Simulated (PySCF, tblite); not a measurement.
# C6H11NO: Lewis adducts, NMR shifts, part 2 of 4

tblite 0.8.0 and PySCF 2.14.0. Atoms count from 0. Earlier steps stand in the parts before.

## (8) Relaxing the molecule at PBE0-D3(BJ)/ma-def2-SVP

This step treats C6H12NO−, `C/C=C(\[O-])NC(C)C`.

The job: settings as JSON, then the geometry in Å.

```
{"job": {"xc": "PBE0", "basis": "ma-def2-SVP", "d3": "d3bj", "grid": 1, "kind": "geom"}, "charge": -1, "multiplicity": 1}
C      3.644419    -0.202597     0.676591
C      2.265373    -0.646207     0.297556
C      1.287145     0.239706    -0.035702
O      1.330273     1.498165    -0.020464
N      0.028651    -0.366995    -0.487436
C     -1.156681     0.392639    -0.193673
C     -2.250624     0.104762    -1.227238
C     -1.692780     0.153963     1.228493
H      3.660193     0.885630     0.668787
H      4.418624    -0.562216    -0.020088
H      2.089224    -1.716092     0.231177
H     -0.038205    -1.332390    -0.183239
H     -0.833299     1.439953    -0.277214
H     -1.859879     0.266558    -2.228358
H     -3.110532     0.756184    -1.071404
H     -2.579995    -0.932019    -1.150230
H     -2.540935     0.804205     1.444218
H     -0.899959     0.361150     1.943393
H     -2.008999    -0.884368     1.347911
H      3.940271    -0.544599     1.681378
```

Output:

```text
step   0  E = -365.18812484  max force = 0.023654
step   1  E = -365.19086236  max force = 0.004716
step   2  E = -365.19099573  max force = 0.000351
step   3  E = -365.19104346  max force = 0.001055
step   4  E = -365.19106467  max force = 0.000304
step   5  E = -365.19107033  max force = 0.000040
optimisation converged
```

It took 91 s on 1 thread of Arm Neoverse V2, shared host; peak memory 0.87 GiB.

Relaxation path:

| step | energy from step 0 (eV) | largest force component (eV/Å) |
| --- | --- | --- |
| 0 | 0.0000 | 1.2163 |
| 1 | -0.0745 | 0.2425 |
| 2 | -0.0781 | 0.0180 |
| 3 | -0.0794 | 0.0543 |
| 4 | -0.0800 | 0.0156 |
| 5 | -0.0802 | 0.0021 |

Close pairs (by a distance rule), those that changed most:

| bond | before (Å) | after (Å) | change (Å) |
| --- | --- | --- | --- |
| C1–C2 | 1.361 | 1.391 | +0.030 |
| C2–N4 | 1.468 | 1.448 | -0.021 |
| C6–H15 | 1.091 | 1.105 | +0.015 |
| C0–H8 | 1.088 | 1.103 | +0.015 |
| C7–H16 | 1.090 | 1.104 | +0.014 |
| C6–H13 | 1.087 | 1.101 | +0.014 |
| C6–H14 | 1.090 | 1.104 | +0.014 |
| C7–H18 | 1.092 | 1.105 | +0.013 |

The end geometry stands in the next job.

| at the end point | value |
| --- | --- |
| point group (found at 0.08 Å tolerance) | C1 |
| rotational constants (GHz, main isotopes) | 4.547, 1.004, 0.992 |

## (9) Single point (C6H12NO−, C/C=C(\[O-])NC(C)C): wB97X-D3(BJ)/ma-def2-SVP

Geometry: PBE0-D3(BJ)/ma-def2-SVP.

The job: settings as JSON, then the geometry in Å.

```
{"job": {"kind": "sp", "xc": "wB97X", "basis": "ma-def2-SVP", "d3": "d3bj", "grid": 2}, "charge": -1, "multiplicity": 1}
C      3.584144    -0.279246     0.833604
C      2.232167    -0.695108     0.353209
C      1.277571     0.241634    -0.028542
O      1.352346     1.498664     0.050435
N      0.056910    -0.287791    -0.599159
C     -1.154874     0.432386    -0.287595
C     -2.263915     0.058325    -1.262830
C     -1.600163     0.255946     1.166998
H      3.606099     0.822158     0.890819
H      4.422861    -0.584153     0.167871
H      2.018058    -1.762125     0.209186
H     -0.026882    -1.283102    -0.407943
H     -0.889894     1.494191    -0.425426
H     -1.940810     0.243455    -2.298708
H     -3.184933     0.635137    -1.070049
H     -2.521105    -1.013476    -1.178959
H     -2.465764     0.895566     1.414784
H     -0.767922     0.519140     1.837201
H     -1.884217    -0.793192     1.368210
H      3.845996    -0.661583     1.843922
```

Output:

```text
coarse grid: 16104 points
cycle   1  E = -365.5464138519  dE =  1.087e+00  |g| = 8.625e-01  |ddm| = 5.755e+00
cycle   2  E = -365.4743155408  dE =  7.210e-02  |g| = 1.136e+00  |ddm| = 1.096e+01
cycle   3  E = -365.7198537065  dE = -2.455e-01  |g| = 1.172e-01  |ddm| = 8.805e+00
cycle   4  E = -365.7227439287  dE = -2.890e-03  |g| = 4.855e-02  |ddm| = 3.408e-01
cycle   5  E = -365.7233740426  dE = -6.301e-04  |g| = 6.745e-03  |ddm| = 2.598e-01
cycle   6  E = -365.7234010940  dE = -2.705e-05  |g| = 3.096e-03  |ddm| = 8.039e-02
cycle   7  E = -365.7234067543  dE = -5.660e-06  |g| = 1.048e-03  |ddm| = 3.714e-02
final grid: 153912 points
cycle   8  E = -365.7713818119  dE = -2.654e-05  |g| = 5.362e-03  |ddm| = 7.836e-02
cycle   9  E = -365.7713798267  dE =  1.985e-06  |g| = 6.631e-03  |ddm| = 2.147e-02
cycle  10  E = -365.7713879388  dE = -8.112e-06  |g| = 4.760e-04  |ddm| = 1.561e-02
cycle  11  E = -365.7713880246  dE = -8.575e-08  |g| = 2.292e-04  |ddm| = 4.563e-03
cycle  12  E = -365.7713880536  dE = -2.906e-08  |g| = 5.212e-05  |ddm| = 4.021e-03
cycle  13  E = -365.7713880587  dE = -5.082e-09  |g| = 3.042e-05  |ddm| = 2.793e-03
converged SCF energy = -365.7713880587
```

It took 14 s on 1 thread of Arm Neoverse V2, shared host; peak memory 0.98 GiB.

## (10) Single point (C6H12NO−, C/C=C(\[O-])NC(C)C): wB97X-D3(BJ)/ma-def2-SVP in dichloromethane

Geometry: PBE0-D3(BJ)/ma-def2-SVP.

The job, as its differences from that of step 9:

```diff
@@ -1,2 +1,2 @@
-{"job": {"kind": "sp", "xc": "wB97X", "basis": "ma-def2-SVP", "d3": "d3bj", "grid": 2}, "charge": -1, "multiplicity": 1}
+{"job": {"kind": "sp", "xc": "wB97X", "basis": "ma-def2-SVP", "d3": "d3bj", "grid": 2, "solvent": "dichloromethane"}, "charge": -1, "multiplicity": 1}
 C      3.584144    -0.279246     0.833604
```

Output:

```text
final grid: 153912 points
cycle   1  E = -365.8564967949  dE = -3.903e-03  |g| = 3.913e-02  |ddm| = 1.351e+00
cycle   2  E = -365.8568460349  dE = -3.492e-04  |g| = 3.224e-02  |ddm| = 2.892e-01
cycle   3  E = -365.8570639240  dE = -2.179e-04  |g| = 8.265e-03  |ddm| = 7.743e-02
cycle   4  E = -365.8570892325  dE = -2.531e-05  |g| = 3.598e-03  |ddm| = 4.986e-02
cycle   5  E = -365.8570953561  dE = -6.124e-06  |g| = 7.578e-04  |ddm| = 2.829e-02
cycle   6  E = -365.8570956884  dE = -3.323e-07  |g| = 3.441e-04  |ddm| = 6.695e-03
cycle   7  E = -365.8570957541  dE = -6.564e-08  |g| = 1.280e-04  |ddm| = 3.336e-03
cycle   8  E = -365.8570957690  dE = -1.498e-08  |g| = 3.956e-05  |ddm| = 1.858e-03
cycle   9  E = -365.8570957704  dE = -1.346e-09  |g| = 1.612e-05  |ddm| = 3.450e-04
converged SCF energy = -365.8570957704
```

It took 16 s on 1 thread of Arm Neoverse V2, shared host; peak memory 1.2 GiB.

## (11) Single point (C6H11NO): wB97X-D3(BJ)/ma-def2-SVP in dichloromethane

Geometry: PBE0-D3(BJ)/ma-def2-SVP.

The job: settings as JSON, then the geometry in Å.

```
{"job": {"kind": "sp", "xc": "wB97X", "basis": "ma-def2-SVP", "d3": "d3bj", "grid": 2, "solvent": "dichloromethane"}, "charge": 0, "multiplicity": 1}
C      3.670923    -0.204569     0.159051
C      2.416136    -0.655923     0.123882
C      1.262444     0.292086     0.111187
O      1.405267     1.503672     0.138149
N      0.043272    -0.312107     0.065302
C     -1.209113     0.417602     0.041019
C     -1.981429     0.121931    -1.238893
C     -2.028545     0.130929     1.293648
H      3.854992     0.873597     0.180207
H      4.526847    -0.882979     0.167220
H      2.205809    -1.730997     0.101783
H      0.008449    -1.323920     0.047162
H     -0.911483     1.477247     0.043721
H     -1.378372     0.367662    -2.125136
H     -2.909381     0.711988    -1.279246
H     -2.262185    -0.943295    -1.297549
H     -2.957414     0.721024     1.295276
H     -1.458618     0.383444     2.199638
H     -2.310538    -0.934043     1.349450
```

Output:

```text
final grid: 148544 points
cycle   1  E = -365.1569490329  dE = -1.561e-03  |g| = 3.733e-02  |ddm| = 5.031e-01
cycle   2  E = -365.1569737305  dE = -2.470e-05  |g| = 4.179e-02  |ddm| = 1.208e-01
cycle   3  E = -365.1573055222  dE = -3.318e-04  |g| = 5.405e-03  |ddm| = 5.090e-02
cycle   4  E = -365.1573204212  dE = -1.490e-05  |g| = 1.762e-03  |ddm| = 2.368e-02
cycle   5  E = -365.1573225584  dE = -2.137e-06  |g| = 5.656e-04  |ddm| = 8.207e-03
cycle   6  E = -365.1573227444  dE = -1.860e-07  |g| = 1.905e-04  |ddm| = 2.463e-03
cycle   7  E = -365.1573227716  dE = -2.722e-08  |g| = 7.217e-05  |ddm| = 1.417e-03
cycle   8  E = -365.1573227738  dE = -2.148e-09  |g| = 1.716e-05  |ddm| = 2.592e-04
converged SCF energy = -365.1573227738
```

Run time: 13 s. Hardware: 1 thread of Arm Neoverse V2, shared host; peak memory 1.2 GiB.

## (12) Optimising the geometry with GFN2-xTB

This step treats C₆H₁₂NO−, `C=C[C@H]([O-])NC(C)C`.

The job: settings as JSON, then the geometry in Å.

```
{"job": {"kind": "relax", "xc": "GFN2-xTB", "basis": "xTB"}, "charge": -1, "multiplicity": 1}
C      3.687200    -0.210700     0.153800
C      2.405400    -0.647300     0.100900
C      1.279900     0.284500     0.114400
O      1.402800     1.518300     0.117500
N      0.040000    -0.315900     0.076600
C     -1.220100     0.415900     0.032200
C     -1.981000     0.127800    -1.249900
C     -2.017100     0.139900     1.298700
H      3.864000     0.866800     0.179000
H      4.517500    -0.885700     0.172500
H      2.198900    -1.735000     0.094900
H     -0.000000    -1.330600     0.047000
H     -0.922700     1.479600     0.060300
H     -1.371000     0.365700    -2.134000
H     -2.916900     0.728900    -1.278700
H     -2.268600    -0.941400    -1.276500
H     -2.956200     0.727200     1.298300
H     -1.462100     0.372000     2.196100
H     -2.312600    -0.928200     1.357800
H      1.380900     0.351800    -0.975600
```

Output:

```text
step      E/eV     max force
  0    -706.96068    8.341
  1    -708.14970    4.685
  2    -708.76637    2.699
  3    -709.27898    2.264
  4    -709.40121    1.129
  5    -709.48370    1.298
  6    -709.52730    0.528
  7    -709.55223    0.403
  8    -709.56917    0.395
  9    -709.59015    0.464
 10    -709.60893    0.366
 11    -709.62789    0.381
 12    -709.64691    0.360
 13    -709.66276    0.353
 14    -709.67389    0.256
 15    -709.68198    0.184
 16    -709.68767    0.181
 17    -709.69330    0.186
 18    -709.69921    0.168
 19    -709.70407    0.186
 20    -709.70740    0.142
 21    -709.70964    0.120
 22    -709.71129    0.100
 23    -709.71275    0.093
 24    -709.71396    0.092
 25    -709.71494    0.090
 26    -709.71590    0.078
 27    -709.71695    0.082
 28    -709.71803    0.091
 29    -709.71905    0.098
 30    -709.72012    0.101
 31    -709.72150    0.097
 32    -709.72329    0.096
 33    -709.72547    0.100
 34    -709.72807    0.135
 35    -709.73109    0.155
 36    -709.73431    0.128
 37    -709.73717    0.136
 38    -709.73933    0.108
 39    -709.74091    0.102
 40    -709.74217    0.094
 41    -709.74329    0.074
 42    -709.74445    0.067
 43    -709.74561    0.073
 44    -709.74664    0.069
 45    -709.74749    0.060
 46    -709.74826    0.069
 47    -709.74903    0.075
 48    -709.74985    0.103
 49    -709.75053    0.069
 50    -709.75098    0.037
 51    -709.75129    0.038
 52    -709.75171    0.064
 53    -709.75210    0.066
 54    -709.75242    0.041
 55    -709.75265    0.034
 56    -709.75284    0.038
 57    -709.75303    0.051
 58    -709.75323    0.043
 59    -709.75340    0.026
 60    -709.75353    0.029
 61    -709.75365    0.036
 62    -709.75376    0.037
 63    -709.75388    0.030
 64    -709.75402    0.029
 65    -709.75422    0.041
 66    -709.75447    0.053
 67    -709.75475    0.047
 68    -709.75502    0.039
 69    -709.75533    0.043
 70    -709.75572    0.067
 71    -709.75621    0.089
 72    -709.75667    0.074
 73    -709.75698    0.040
 74    -709.75718    0.026
 75    -709.75731    0.033
 76    -709.75741    0.034
 77    -709.75751    0.023
 78    -709.75760    0.034
 79    -709.75768    0.023
 80    -709.75777    0.025
 81    -709.75787    0.027
 82    -709.75801    0.033
 83    -709.75817    0.038
 84    -709.75833    0.037
 85    -709.75845    0.025
 86    -709.75855    0.023
 87    -709.75866    0.026
 88    -709.75876    0.028
 89    -709.75884    0.024
 90    -709.75891    0.022
 91    -709.75900    0.022
 92    -709.75910    0.029
 93    -709.75922    0.032
 94    -709.75935    0.026
 95    -709.75948    0.021
 96    -709.75961    0.026
 97    -709.75973    0.027
 98    -709.75982    0.018
 99    -709.75988    0.019
100    -709.75995    0.019
101    -709.76001    0.020
102    -709.76005    0.013
103    -709.76006    0.007
```

Step by step: (not every step is listed)

| step | energy from step 0 (eV) | largest force (eV/Å) |
| --- | --- | --- |
| 0 | 0.0000 | 8.3408 |
| 1 | -1.1890 | 4.6847 |
| 2 | -1.8057 | 2.6993 |
| 3 | -2.3183 | 2.2641 |
| 4 | -2.4405 | 1.1287 |
| 5 | -2.5230 | 1.2982 |
| 6 | -2.5666 | 0.5282 |
| 7 | -2.5915 | 0.4031 |
| 8 | -2.6085 | 0.3948 |
| 17 | -2.7326 | 0.1856 |
| 26 | -2.7552 | 0.0780 |
| 35 | -2.7704 | 0.1548 |
| 44 | -2.7860 | 0.0694 |
| 53 | -2.7914 | 0.0665 |
| 62 | -2.7931 | 0.0369 |
| 71 | -2.7955 | 0.0887 |
| 80 | -2.7971 | 0.0253 |
| 89 | -2.7982 | 0.0239 |
| 98 | -2.7991 | 0.0184 |
| 99 | -2.7992 | 0.0193 |
| 100 | -2.7993 | 0.0191 |
| 101 | -2.7993 | 0.0195 |
| 102 | -2.7994 | 0.0134 |
| 103 | -2.7994 | 0.0067 |

Close pairs (by a distance rule), those that changed most:

| bond | before (Å) | after (Å) | change (Å) |
| --- | --- | --- | --- |
| C2–N4 | 1.378 | 1.546 | +0.168 |
| C2–H19 | 1.097 | 1.184 | +0.087 |
| C1–C2 | 1.461 | 1.536 | +0.074 |
| C2–O3 | 1.240 | 1.277 | +0.037 |
| C0–C1 | 1.355 | 1.318 | -0.037 |
| C6–H14 | 1.113 | 1.090 | -0.022 |
| C5–C6 | 1.518 | 1.539 | +0.020 |
| C1–H10 | 1.107 | 1.088 | -0.020 |

The next job starts from the end point, and lists it.

## (13) Infrared spectrum with GFN2-xTB

The job: settings as JSON, then the geometry in Å.

```
{"job": {"kind": "ir", "xc": "GFN2-xTB", "basis": "xTB"}, "charge": -1, "multiplicity": 1}
C      3.585920    -0.098782     0.401365
C      2.450200    -0.631290    -0.004632
C      1.262475     0.212733    -0.489614
O      1.326747     1.480997    -0.357293
N      0.063099    -0.440393     0.234789
C     -1.116330     0.380896     0.171683
C     -1.916504     0.230979    -1.133922
C     -2.022138     0.100795     1.375946
H      3.671491     0.975093     0.436639
H      4.449091    -0.678220     0.711841
H      2.316335    -1.709270    -0.056796
H     -0.108382    -1.358273    -0.170946
H     -0.717681     1.405755     0.229843
H     -1.268642     0.462499    -1.975961
H     -2.770248     0.909030    -1.151822
H     -2.282463    -0.793068    -1.242169
H     -2.857507     0.800675     1.403373
H     -1.446670     0.196027     2.292418
H     -2.420054    -0.913721     1.321561
H      1.149622    -0.148819    -1.610927
```

Output:

```text
mode    cm-1     km/mol
  1      44.6      5.66
  2      59.6      2.76
  3      97.5      5.32
  4     149.1     10.22
  5     194.9      0.15
  6     223.9      4.06
  7     237.0     10.07
  8     275.8      1.47
  9     340.4      2.54
 10     403.9      5.37
 11     443.5      2.27
 12     504.5      4.73
 13     560.3     14.44
 14     657.2     32.65
 15     783.9    141.17
 16     832.0     21.53
 17     859.7     26.81
 18     876.7     65.12
 19     888.3     26.08
 20     929.2      6.03
 21     956.3      1.37
 22     990.1      6.85
 23    1009.5     12.64
 24    1022.5      7.11
 25    1110.3     53.87
 26    1141.9     11.49
 27    1168.9    236.98
 28    1234.8     59.82
 29    1255.1     23.50
 30    1268.7      2.01
 31    1295.6     80.95
 32    1311.4    135.40
 33    1350.0     57.86
 34    1376.1      2.00
 35    1382.1     52.79
 36    1389.0      0.13
 37    1405.5    224.11
 38    1497.7      0.38
 39    1503.6      0.59
 40    1507.9      3.75
 41    1513.8      1.16
 42    1690.7      9.39
 43    1884.4    695.30
 44    2864.8     19.41
 45    2958.5     51.07
 46    2960.0    123.42
 47    2978.8     66.74
 48    2980.6     82.80
 49    2989.4    311.24
 50    2991.5     73.50
 51    3036.3     30.87
 52    3044.4     38.01
 53    3100.8     33.19
 54    3301.1     75.08
ZPE 435.644  H(298)-E 464.717  G(298)-E 345.344 kJ/mol  S 400.38 J/(mol K)
```

Which atoms move in the most intense modes:

| cm⁻¹ | km/mol | atoms |
| --- | --- | --- |
| 784 | 141.2 | C2 55 %, C1 11 %, N4 11 % |
| 1169 | 237.0 | C5 24 %, H12 17 %, N4 16 % |
| 1311 | 135.4 | H12 27 %, C2 18 %, O3 17 %, H19 13 % |
| 1406 | 224.1 | C2 21 %, H9 21 %, H8 17 %, H11 11 % |
| 1884 | 695.3 | H19 92 % |
| 2960 | 123.4 | H15 73 %, H10 12 % |
| 2981 | 82.8 | H14 57 %, H18 34 % |
| 2989 | 311.2 | H16 45 %, H9 20 %, H14 13 %, H18 12 % |

## (14) Relaxing the molecule at PBE0-D3(BJ)/ma-def2-SVP

This step treats C₆H₁₂NO−, `C=C[C@H]([O-])NC(C)C`.

The job, as its differences from that of step 13:

```diff
@@ -1,2 +1,2 @@
-{"job": {"kind": "ir", "xc": "GFN2-xTB", "basis": "xTB"}, "charge": -1, "multiplicity": 1}
+{"job": {"xc": "PBE0", "basis": "ma-def2-SVP", "d3": "d3bj", "grid": 1, "kind": "geom"}, "charge": -1, "multiplicity": 1}
 C      3.585920    -0.098782     0.401365
```

Output:

```text
step   0  E = -365.14028185  max force = 0.026797
step   1  E = -365.14317021  max force = 0.010272
step   2  E = -365.14337310  max force = 0.006988
step   3  E = -365.14351273  max force = 0.001049
step   4  E = -365.14352983  max force = 0.000653
step   5  E = -365.14352545  max force = 0.000881
step   6  E = -365.14351636  max force = 0.000154
step   7  E = -365.14352314  max force = 0.000148
step   8  E = -365.14351985  max force = 0.000169
step   9  E = -365.14351672  max force = 0.000200
step  10  E = -365.14351489  max force = 0.000083
optimisation converged
```

Wall time 2.8 min (1 thread of Arm Neoverse V2, shared host); peak memory 0.89 GiB.

Along the way:

| step | energy from step 0 (eV) | largest force component (eV/Å) |
| --- | --- | --- |
| 0 | 0.0000 | 1.3780 |
| 1 | -0.0786 | 0.5282 |
| 2 | -0.0841 | 0.3593 |
| 3 | -0.0879 | 0.0539 |
| 4 | -0.0884 | 0.0336 |
| 5 | -0.0883 | 0.0453 |
| 6 | -0.0880 | 0.0079 |
| 7 | -0.0882 | 0.0076 |
| 8 | -0.0881 | 0.0087 |
| 9 | -0.0880 | 0.0103 |
| 10 | -0.0880 | 0.0043 |

Distances of close pairs at the start and the end, largest changes first:

| bond | before (Å) | after (Å) | change (Å) |
| --- | --- | --- | --- |
| C2–H19 | 1.184 | 1.158 | -0.026 |
| C2–O3 | 1.277 | 1.302 | +0.025 |
| C2–N4 | 1.546 | 1.523 | -0.023 |
| C0–H8 | 1.078 | 1.096 | +0.019 |
| C0–C1 | 1.318 | 1.335 | +0.017 |
| C7–H18 | 1.091 | 1.106 | +0.015 |
| C1–H10 | 1.088 | 1.102 | +0.015 |
| C7–H16 | 1.090 | 1.105 | +0.014 |

The final coordinates are the input of the step that follows.

| at the end point | value |
| --- | --- |
| point group (found at 0.08 Å tolerance) | C1 |
| rotational constants (GHz, main isotopes) | 4.342, 1.051, 0.985 |

## (15) Single point (C6H12NO−, C=C[C@H]([O-])NC(C)C): wB97X-D3(BJ)/ma-def2-SVP

Geometry: PBE0-D3(BJ)/ma-def2-SVP.

The job: settings as JSON, then the geometry in Å.

```
{"job": {"kind": "sp", "xc": "wB97X", "basis": "ma-def2-SVP", "d3": "d3bj", "grid": 2}, "charge": -1, "multiplicity": 1}
C      3.614322    -0.268076     0.256010
C      2.410657    -0.758878    -0.048620
C      1.234571     0.135608    -0.445951
O      1.408563     1.420109    -0.328524
N      0.055690    -0.390925     0.360999
C     -1.115842     0.447027     0.246774
C     -1.791147     0.402535    -1.128609
C     -2.107366     0.128606     1.359352
H      3.734495     0.821775     0.252113
H      4.466876    -0.906018     0.514971
H      2.236755    -1.847193    -0.059846
H     -0.164838    -1.341593     0.055977
H     -0.720782     1.469281     0.384888
H     -1.060544     0.653401    -1.912481
H     -2.626651     1.121780    -1.196417
H     -2.195619    -0.604896    -1.341714
H     -2.981282     0.803649     1.332517
H     -1.615922     0.221639     2.339784
H     -2.485752    -0.906994     1.272193
H      1.034800    -0.204220    -1.534842
```

Output:

```text
coarse grid: 16104 points
cycle   1  E = -365.4702629159  dE =  1.028e+00  |g| = 9.407e-01  |ddm| = 5.180e+00
cycle   2  E = -365.2589238021  dE =  2.113e-01  |g| = 1.422e+00  |ddm| = 1.979e+01
cycle   3  E = -365.6727955719  dE = -4.139e-01  |g| = 1.215e-01  |ddm| = 1.718e+01
cycle   4  E = -365.6756995520  dE = -2.904e-03  |g| = 6.069e-02  |ddm| = 5.220e-01
cycle   5  E = -365.6765863463  dE = -8.868e-04  |g| = 1.245e-02  |ddm| = 2.810e-01
cycle   6  E = -365.6766385308  dE = -5.218e-05  |g| = 4.480e-03  |ddm| = 1.348e-01
cycle   7  E = -365.6766484429  dE = -9.912e-06  |g| = 1.056e-03  |ddm| = 6.198e-02
final grid: 153912 points
cycle   8  E = -365.7253904122  dE = -2.924e-05  |g| = 5.018e-03  |ddm| = 7.370e-02
cycle   9  E = -365.7253895263  dE =  8.859e-07  |g| = 5.850e-03  |ddm| = 2.343e-02
cycle  10  E = -365.7253958788  dE = -6.352e-06  |g| = 5.001e-04  |ddm| = 1.747e-02
cycle  11  E = -365.7253959598  dE = -8.102e-08  |g| = 2.374e-04  |ddm| = 3.238e-03
cycle  12  E = -365.7253959851  dE = -2.528e-08  |g| = 6.554e-05  |ddm| = 2.136e-03
cycle  13  E = -365.7253959878  dE = -2.733e-09  |g| = 3.193e-05  |ddm| = 7.625e-04
converged SCF energy = -365.7253959878
```

It took 13 s on 1 thread of Arm Neoverse V2, shared host; peak memory 0.98 GiB.

## (16) Single point (C₆H₁₂NO−, C=C[C@H]([O-])NC(C)C): wB97X-D3(BJ)/ma-def2-SVP in dichloromethane

Geometry: PBE0-D3(BJ)/ma-def2-SVP.

The job, as its differences from that of step 15:

```diff
@@ -1,2 +1,2 @@
-{"job": {"kind": "sp", "xc": "wB97X", "basis": "ma-def2-SVP", "d3": "d3bj", "grid": 2}, "charge": -1, "multiplicity": 1}
+{"job": {"kind": "sp", "xc": "wB97X", "basis": "ma-def2-SVP", "d3": "d3bj", "grid": 2, "solvent": "dichloromethane"}, "charge": -1, "multiplicity": 1}
 C      3.614322    -0.268076     0.256010
```

Output:

```text
final grid: 153912 points
cycle   1  E = -365.8156783583  dE = -5.114e-03  |g| = 4.787e-02  |ddm| = 1.571e+00
cycle   2  E = -365.8161111609  dE = -4.328e-04  |g| = 4.421e-02  |ddm| = 2.825e-01
cycle   3  E = -365.8165075016  dE = -3.963e-04  |g| = 8.043e-03  |ddm| = 1.104e-01
cycle   4  E = -365.8165415502  dE = -3.405e-05  |g| = 4.203e-03  |ddm| = 5.930e-02
cycle   5  E = -365.8165489492  dE = -7.399e-06  |g| = 1.114e-03  |ddm| = 2.852e-02
cycle   6  E = -365.8165494985  dE = -5.493e-07  |g| = 3.812e-04  |ddm| = 7.031e-03
cycle   7  E = -365.8165495827  dE = -8.419e-08  |g| = 1.258e-04  |ddm| = 3.798e-03
cycle   8  E = -365.8165495973  dE = -1.464e-08  |g| = 3.355e-05  |ddm| = 1.980e-03
cycle   9  E = -365.8165495983  dE = -9.575e-10  |g| = 1.719e-05  |ddm| = 3.418e-04
converged SCF energy = -365.8165495983
```

It took 14 s on 1 thread of Arm Neoverse V2, shared host; peak memory 1.2 GiB.

(Continued in part 3 of 4.)
